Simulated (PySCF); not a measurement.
# BNH2Cl2 (SMILES NB(Cl)Cl) at HF/cc-pVTZ (density fitting with def2-universal-jkfit)

Aim: the vertical ionisation energy of BNH2Cl2 at HF/cc-pVTZ (density fitting with def2-universal-jkfit), from 2 runs. Input form: a Python script.

The results are computed with PySCF 2.14.0.

2 further runs of the same task are left out: 2 set aside as unsound or not needed.

## 1. The structure to begin with

BNH2Cl2: 6 atoms, total charge 0, spin state singlet. As SMILES, `NB(Cl)Cl`. The shape is that of a PBE0-D4/def2-TZVP optimisation.

Bond lengths: N1–B2 1.384 Å, B2–Cl3 1.761 Å, B2–Cl4 1.761 Å, N1–H5 1.005 Å, N1–H6 1.005 Å. Angles: N1–B2–Cl3 120.3°, N1–B2–Cl4 120.3°, Cl3–B2–Cl4 119.5°, B2–N1–H5 122.3°, B2–N1–H6 122.3°, H5–N1–H6 115.3°.

## 2. A single-point energy at HF/cc-pVTZ (density fitting with def2-universal-jkfit)

Input file start.xyz:

```xyz
6
BCl2H2N
N      0.479500     0.537500     0.353200
B     -0.329000    -0.400500    -0.264400
Cl    -2.038200    -0.065500    -0.525000
Cl     0.342900    -1.939100    -0.796300
H      1.458300     0.378700     0.517300
H      0.128700     1.425000     0.668800
```

Input file calc.py:

```python
from pyscf import gto, scf

mol = gto.M(
    atom='start.xyz',
    spin=0,
    max_memory=1860,
    verbose=3,
    basis='cc-pvtz',
)

mf = scf.RHF(mol)
mf = mf.density_fit(auxbasis='def2-universal-jkfit')
mf.conv_tol = 1e-10
mf.kernel()
if not mf.converged:
    mf = mf.newton().run(mf.mo_coeff, mf.mo_occ)

energy = mf.e_tot
print(f'total energy: {energy:.8f} hartree')
```

The run is started by

```console
$ OMP_NUM_THREADS=1 python calc.py
```

What it wrote:

```text
converged SCF energy = -999.510112434894
total energy: -999.51011243 hartree
```

Run time: 2.4 s. Hardware: 1 thread of Arm Neoverse V2, shared host; peak memory 0.18 GiB.

## 3. The doublet cation

Input file geometry.xyz:

```xyz
6
BCl2H2N
N      0.479500     0.537500     0.353200
B     -0.329000    -0.400500    -0.264400
Cl    -2.038200    -0.065500    -0.525000
Cl     0.342900    -1.939100    -0.796300
H      1.458300     0.378700     0.517300
H      0.128700     1.425000     0.668800
```

Input file calc.py:

```python
from pyscf import gto

system = gto.M(
    atom='geometry.xyz',
    max_memory=1860,
    spin=1,
    basis='cc-pvtz',
    verbose=4,
    charge=1,
)

hf = system.UHF()
hf = hf.density_fit(auxbasis='def2-universal-jkfit')
hf.conv_tol = 1e-10
hf.kernel()
if not hf.converged:
    hf = hf.newton().run(hf.mo_coeff, hf.mo_occ)

e_final = hf.e_tot
print('E(%s) = %.9f' % ('HF', e_final))
```

The run is started by

```console
$ OMP_NUM_THREADS=1 python calc.py
```

What it wrote:

```text
PySCF version 2.14.0

[... 103 lines left out ...]
converged SCF energy = -999.146418759674  <S^2> = 0.76441309  2S+1 = 2.0143615
E(HF) = -999.146418760
```

Wall time 6.3 s (1 thread of Arm Neoverse V2, shared host); peak memory 0.24 GiB.

## 4. What came out

Level: HF/cc-pVTZ (density fitting with def2-universal-jkfit).

| quantity | value |
| --- | --- |
| singlet BNH2Cl2: total energy | -999.51011 Eh |
| singlet BNH2Cl2: dipole moment | 2.84 D |
| singlet BNH2Cl2: HOMO energy | -11.94 eV |
| singlet BNH2Cl2: LUMO energy | 3.65 eV |
| singlet BNH2Cl2: HOMO–LUMO gap | 15.59 eV |
| doublet cation: total energy | -999.14642 Eh |
| doublet cation: HOMO energy (highest over α and β) | -17.47 eV |
| doublet cation: LUMO energy (lowest over α and β) | -8.14 eV |
| doublet cation: ⟨S²⟩ | 0.764 |
| vertical ionisation energy (to the doublet cation) | 9.897 eV |

What this shows: The vertical ionisation energy comes to 9.90 eV (955 kJ/mol). −ε(HOMO) before ionisation, 11.94 eV, is 2.05 eV above this ionisation energy. Mulliken charges (singlet BNH2Cl2) run from -0.26 on N1 to +0.21 on B2.
